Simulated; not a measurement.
# Nb3B4: the cost of one run

Method: DFT PBE, scalar-relativistic, plane waves, PAW.

### 1 The starting structure

It takes space group P6/mmm (No. 191, hexagonal). Conventional cell: a = 3.845 Å, b = 3.845 Å, c = 5.938 Å, α = 90.00°, β = 90.00°, γ = 120.00°. Nb (site symmetry -6m2) has 3 Nb at 2.22 Å and 2 B at 2.35 Å as nearest neighbours. Nb (site symmetry 6/mmm) is surrounded by 12 B at 2.31 Å. B (site symmetry 3m) has 1 B at 1.25 Å as nearest neighbours.

Structure file:

```
CELL_PARAMETERS angstrom
3.84462 0.00000 0.00000
-1.92231 3.32954 0.00000
0.00000 0.00000 5.93758
ATOMIC_POSITIONS crystal
Nb 0.33333 0.66667 0.00000
Nb 0.66667 0.33333 0.00000
Nb 0.00000 0.00000 0.50000
B 0.33333 0.66667 0.39499
B 0.33333 0.66667 0.60501
B 0.66667 0.33333 0.60501
B 0.66667 0.33333 0.39499
```

A structure generator made this guess: random cell by space group and Wyckoff sites (P6/mmm, No. 191). The dimensions are guesses.

### 2 A first look at the guess

The input, input.yaml:

```yaml
crystal:
  lattice:
    - [3.84462398, 0.0, 0.0]
    - [-1.92231199, 3.32954204, 0.0]
    - [0.0, 0.0, 5.93758407]
  atoms:
    - { symbol: Nb, position: [0.33333333, 0.66666667, 0.0] }
    - { symbol: Nb, position: [0.66666667, 0.33333333, 0.0] }
    - { symbol: Nb, position: [0.0, 0.0, 0.5] }
    - { symbol: B, position: [0.33333333, 0.66666667, 0.39499493] }
    - { symbol: B, position: [0.33333333, 0.66666667, 0.60500507] }
    - { symbol: B, position: [0.66666667, 0.33333333, 0.60500507] }
    - { symbol: B, position: [0.66666667, 0.33333333, 0.39499493] }
basis:
  ecutwfc: 420
kpoints:
  mp_grid: { grid: [6, 6, 4] }
hamiltonian:
  xc: pbe
scf:
  occupations: { method: gaussian, width: 0.1 }
  lower_state_search: "off"
output:
  forces: true
  stress: true
  eigenvalues: true
```

On the command line:

```console
dft run input.yaml --threads 1 --pin off --max-ram 2560MiB --backend cpu --events-out ev --progress --plain --runs-dir out
```

What time and memory should one allow on 1 thread of Arm Neoverse V1, shared host?

About 3.2 s, with a peak of 0.33 GiB.
